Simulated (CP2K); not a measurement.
**PBE/TZV2P-MOLOPT-PBE-GTH (core potential) run of GaCNCl2 (SMILES N#[C][Ga]([Cl])[Cl])**

What is the energy change on altering one bond length of GaCNCl2 at PBE/TZV2P-MOLOPT-PBE-GTH (core potential)? 

The calculation is run with CP2K 2026.2.

1 further run of the same task is left out (set aside as unsound or not needed).

## (1) The molecule

GaCNCl2 has 5 atoms, charge 0, and is taken as a singlet. As SMILES, `N#[C][Ga]([Cl])[Cl]`. The coordinates come from a PBE0-D4/def2-TZVP relaxation.

Bond lengths: N1–C2 1.152 Å, C2–Ga3 1.918 Å, Ga3–Cl4 2.106 Å, Ga3–Cl5 2.106 Å. Angles: N1–C2–Ga3 180.0°, C2–Ga3–Cl4 119.8°, C2–Ga3–Cl5 119.8°, Cl4–Ga3–Cl5 120.5°.

## (2) A single-point energy at PBE/TZV2P-MOLOPT-PBE-GTH (core potential)

Input file run.inp:

```
&GLOBAL
 PROJECT run
 RUN_TYPE ENERGY
 PRINT_LEVEL MEDIUM
&END GLOBAL

&FORCE_EVAL
 METHOD QS
 &DFT
  BASIS_SET_FILE_NAME BASIS_MOLOPT_UZH
  POTENTIAL_FILE_NAME POTENTIAL_UZH
  &QS
   METHOD GPW
   EPS_DEFAULT 1.0E-10
  &END QS
  &MGRID
   CUTOFF 400
   REL_CUTOFF 50
   NGRIDS 4
  &END MGRID
  &POISSON
   PERIODIC NONE
   POISSON_SOLVER MULTIPOLE
  &END POISSON
  &SCF
   SCF_GUESS ATOMIC
   EPS_SCF 1.0E-06
   MAX_SCF 100
   ADDED_MOS 3
   &DIAGONALIZATION
    ALGORITHM STANDARD
   &END DIAGONALIZATION
   &MIXING
    METHOD PULAY_MIXING
    ALPHA 0.2
    NBUFFER 4
   &END MIXING
  &END SCF
  &XC
   &XC_FUNCTIONAL PBE
   &END XC_FUNCTIONAL
  &END XC
  &PRINT
   &MOMENTS
    PERIODIC F
    REFERENCE COM
    MAX_MOMENT 1
   &END MOMENTS
   &MO ON
    ENERGIES T
    OCCUPATION_NUMBERS T
    NDIGITS 6
    &EACH
     QS_SCF 0
    &END EACH
    ADD_LAST NUMERIC
   &END MO
   &HIRSHFELD OFF
   &END HIRSHFELD
  &END PRINT
 &END DFT
 &SUBSYS
  &CELL
   ABC 9.6 10.5 10.6
   PERIODIC NONE
  &END CELL
  &COORD
   UNIT bohr
   N      1.7188949    -2.4908480     3.6169358
   C      0.9325798    -1.3511542     1.9373472
   Ga    -0.3768114     0.5455639    -0.8611482
   Cl    -3.2796197    -0.9943739    -3.1051980
   Cl     1.0992537     4.1517283    -1.6663605
  &END COORD
  &TOPOLOGY
   &CENTER_COORDINATES
   &END CENTER_COORDINATES
  &END TOPOLOGY
  &KIND N
   BASIS_SET TZV2P-MOLOPT-PBE-GTH-q5
   POTENTIAL GTH-PBE-q5
  &END KIND
  &KIND C
   BASIS_SET TZV2P-MOLOPT-PBE-GTH-q4
   POTENTIAL GTH-PBE-q4
  &END KIND
  &KIND Ga
   BASIS_SET TZV2P-MOLOPT-PBE-GTH-q13
   POTENTIAL GTH-PBE-q13
  &END KIND
  &KIND Cl
   BASIS_SET TZV2P-MOLOPT-PBE-GTH-q7
   POTENTIAL GTH-PBE-q7
  &END KIND
 &END SUBSYS
&END FORCE_EVAL
```

Command:

```bash
$ OMP_NUM_THREADS=1 cp2k.psmp run.inp > run.out
```

Output:

```text
CP2K| version string:                                       CP2K version 2026.2
 CP2K| Input file name                                                   run.inp

 GLOBAL| Basis set file name                                    BASIS_MOLOPT_UZH
 GLOBAL| Potential file name                                       POTENTIAL_UZH
 GLOBAL| Coordinate file name                                      __STD_INPUT__
 GLOBAL| Method name                                                        CP2K
 GLOBAL| Project name                                                        run
 GLOBAL| Run type                                                         ENERGY
 GLOBAL| FFT library                                                       FFTW3
 GLOBAL| Diagonalization library                                       ScaLAPACK
 GLOBAL| Global print level                                               MEDIUM
 GLOBAL| Total number of message passing processes                             1
 GLOBAL| Number of threads for this process                                    1
 GLOBAL| CPU model name                                                  UNKNOWN

 CELL| Volume [angstrom^3]:                                          1068.480000
 CELL| Vector a [angstrom]:       9.600     0.000     0.000   |a| =     9.600000
 CELL| Vector b [angstrom]:       0.000    10.500     0.000   |b| =    10.500000
 CELL| Vector c [angstrom]:       0.000     0.000    10.600   |c| =    10.600000
 CELL| Angle (b,c), alpha [degree]:                                    90.000000
 CELL| Angle (a,c), beta  [degree]:                                    90.000000
 CELL| Angle (a,b), gamma [degree]:                                    90.000000
 CELL| Numerically orthorhombic:                                             YES
 CELL| Periodicity                                                          NONE

 GENERATE|  Preliminary Number of Bonds generated:                             0
 GENERATE|  Achieved consistency in connectivity generation.

 PW_GRID| Information for grid number                                          1
 PW_GRID| Cutoff [a.u.]                                                     28.3
 PW_GRID| spherical cutoff:                                                   NO
 PW_GRID|   Bounds   1              0      49                Points:          50
 PW_GRID|   Bounds   2              0      49                Points:          50
 PW_GRID|   Bounds   3              0      49                Points:          50
 PW_GRID| Volume element (a.u.^3)  0.5768E-01     Volume (a.u.^3)      7210.4605
 PW_GRID| Grid span                                                    HALFSPACE

 DFT| Spin restricted Kohn-Sham (RKS) calculation                            RKS
 DFT| Multiplicity                                                             1
 DFT| Number of spin states                                                    1
 DFT| Charge                                                                   0
 DFT| Self-interaction correction (SIC)                                       NO
 DFT| Cutoffs: density                                              1.000000E-10
 DFT|          gradient                                             1.000000E-10
 DFT|          tau                                                  1.000000E-10
 DFT|          cutoff_smoothing_range                               0.000000E+00
 DFT| XC density smoothing                                                  NONE
 DFT| XC derivatives                                                          PW

 FUNCTIONAL| PBE:

 QS| Method:                                                                 GPW
 QS| Density plane wave grid type                        NON-SPHERICAL FULLSPACE
 QS| Number of grid levels:                                                    4
 QS| Density cutoff [a.u.]:                                                200.0
 QS| Multi grid cutoff [a.u.]: 1) grid level                               200.0
 QS|                           2) grid level                                66.7
 QS|                           3) grid level                                22.2
 QS|                           4) grid level                                 7.4
 QS| Grid level progression factor:                                          3.0
 QS| Relative density cutoff [a.u.]:                                        25.0
 QS| Interaction thresholds: eps_pgf_orb:                                1.0E-05
 QS|                         eps_filter_matrix:                          0.0E+00
 QS|                         eps_core_charge:                            1.0E-12
 QS|                         eps_rho_gspace:                             1.0E-10
 QS|                         eps_rho_rspace:                             1.0E-10
 QS|                         eps_gvg_rspace:                             1.0E-05
 QS|                         eps_ppl:                                    1.0E-02
 QS|                         eps_ppnl:                                   1.0E-07

 ATOMIC KIND INFORMATION

  1. Atomic kind: N                                     Number of atoms:       1

     Orbital Basis Set                                   TZV2P-MOLOPT-PBE-GTH-q5

       Number of orbital shell sets:                                           1
       Number of orbital shells:                                               9
       Number of primitive Cartesian functions:                                5
[... 148 lines left out ...]
  Step     Update method      Time    Convergence         Total energy    Change
[... 1 line left out ...]
  Decoupling Energy:                                               0.0000449937
[... 1 line left out ...]
  Decoupling Energy:                                               0.0000782894
[... 1 line left out ...]
  Decoupling Energy:                                               0.0002084687
[... 1 line left out ...]
  Decoupling Energy:                                               0.0002926841
[... 1 line left out ...]
  Decoupling Energy:                                               0.0003024682
[... 1 line left out ...]
  Decoupling Energy:                                               0.0003185637
[... 1 line left out ...]
  Decoupling Energy:                                               0.0003374749
[... 1 line left out ...]
  Decoupling Energy:                                               0.0003498178
[... 1 line left out ...]
  Decoupling Energy:                                               0.0003601345
[... 1 line left out ...]
  Decoupling Energy:                                               0.0003591757
[... 1 line left out ...]
  Decoupling Energy:                                               0.0003628407
[... 1 line left out ...]
  Decoupling Energy:                                               0.0003642261
[... 1 line left out ...]
  Decoupling Energy:                                               0.0003641645
[... 1 line left out ...]
  Decoupling Energy:                                               0.0003652010
[... 1 line left out ...]
  Decoupling Energy:                                               0.0003656540
[... 1 line left out ...]
  Decoupling Energy:                                               0.0003654833
[... 1 line left out ...]
  Decoupling Energy:                                               0.0003655531
[... 1 line left out ...]
  Decoupling Energy:                                               0.0003655811
[... 1 line left out ...]
  Decoupling Energy:                                               0.0003655712
[... 1 line left out ...]
  Decoupling Energy:                                               0.0003655828
[... 1 line left out ...]
  Decoupling Energy:                                               0.0003655805
[... 1 line left out ...]
  Decoupling Energy:                                               0.0003655823
[... 2 lines left out ...]
  *** SCF run converged in    22 steps ***

  Electronic density on regular grids:        -35.9999999994        0.0000000006
  Core density on regular grids:               35.9999999973       -0.0000000027
  Total charge density on r-space grids:       -0.0000000021
  Total charge density g-space grids:          -0.0000000021

  Overlap energy of the core charge distribution:               0.00000770559258
  Self energy of the core charge distribution:               -202.87646235360876
  Core Hamiltonian energy:                                     55.90582218614882
  Hartree energy:                                              46.91647740954519
  Exchange-correlation energy:                                -20.16618927442041

  Total energy:                                              -120.22034432674256

 MO| EIGENVALUES AND OCCUPATION NUMBERS
 MO|
 MO|  Index      Eigenvalue [a.u.]        Eigenvalue [eV]             Occupation
 MO|      1              -0.853101             -23.214070               2.000000
 MO|      2              -0.815960             -22.203390               2.000000
 MO|      3              -0.813791             -22.144375               2.000000
[... 17 lines of this table left out ...]
 MO|     21              -0.061129              -1.663398               0.000000
 MO| Sum:                                                              36.000000
 MO| E(Fermi):           -0.308126 a.u.         -8.384536 eV
 MO| Band gap:            0.183738 a.u.          4.999768 eV

 !-----------------------------------------------------------------------------!
                     Mulliken Population Analysis

 #  Atom  Element  Kind  Atomic population                           Net charge
       1     N        1          5.550037                             -0.550037
       2     C        2          3.645767                              0.354233
       3     Ga       3         12.204074                              0.795926
       4     Cl       4          7.300246                             -0.300246
       5     Cl       4          7.299875                             -0.299875
 # Total charge                             36.000000                 -0.000000

 !-----------------------------------------------------------------------------!

 ELECTRIC/MAGNETIC MOMENTS
  Reference Point [Bohr]              9.44122227      9.68384920      8.82790029
  Charges
    Electronic=    -36.00000000    Core=    36.00000000    Total=    -0.00000000
  Dipoles are based on the traditional operator.
  Dipole moment [Debye]
    X= -0.7305130E+00 Y=  0.1064834E+01 Z= -0.1570165E+01  Total=      2.0329627

 ENERGY| Total FORCE_EVAL ( QS ) energy [hartree]           -120.220344326742563

 MEMORY| Estimated peak process memory [MiB]                                1145

 -------------------------------------------------------------------------------
 ----                             MULTIGRID INFO                            ----
 -------------------------------------------------------------------------------
 count for grid        1:          73074          cutoff [a.u.]          200.00
 count for grid        2:          42638          cutoff [a.u.]           66.67
 count for grid        3:          24246          cutoff [a.u.]           22.22
 count for grid        4:           8580          cutoff [a.u.]            7.41
 total gridlevel count  :         148538

 -------------------------------------------------------------------------------
 -                                                                             -
 -                                T I M I N G                                  -
 -                                                                             -
 -------------------------------------------------------------------------------
 SUBROUTINE                       CALLS  ASD         SELF TIME        TOTAL TIME
                                MAXIMUM       AVERAGE  MAXIMUM  AVERAGE  MAXIMUM
 CP2K                                 1  1.0    0.121    0.121   24.421   24.421
 qs_energies                          1  2.0    0.000    0.000   23.851   23.851
 scf_env_do_scf                       1  3.0    0.000    0.000   23.430   23.430
 scf_env_do_scf_inner_loop           22  4.0    0.002    0.002   23.430   23.430
 qs_ks_update_qs_env                 22  5.0    0.000    0.000   18.651   18.651
 rebuild_ks_matrix                   22  6.0    0.000    0.000   18.649   18.649
 qs_ks_build_kohn_sham_matrix        22  7.0    0.003    0.003   18.649   18.649
 qs_vxc_create                       22  8.0    0.000    0.000   14.389   14.389
 xc_vxc_pw_create                    22  9.0    0.217    0.217   14.389   14.389
 fft_wrap_pw1pw2                    401 10.1    0.007    0.007   11.842   11.842
 fft_wrap_pw1pw2_200                266 11.4    0.111    0.111   11.328   11.328
 xc_rho_set_and_dset_create          22 10.0    0.143    0.143    8.971    8.971
 xc_pw_derive                       132 11.0    0.002    0.002    6.720    6.720
 xc_functional_eval                  22 11.0    0.000    0.000    6.303    6.303
 pbe_lda_eval                        22 12.0    6.303    6.303    6.303    6.303
 -------------------------------------------------------------------------------

 -------------------------------------------------------------------------------
```

Wall time 25 s (1 thread of Arm Neoverse V2, shared host); peak memory 1.1 GiB.

(Continued in part 2 of 2.)
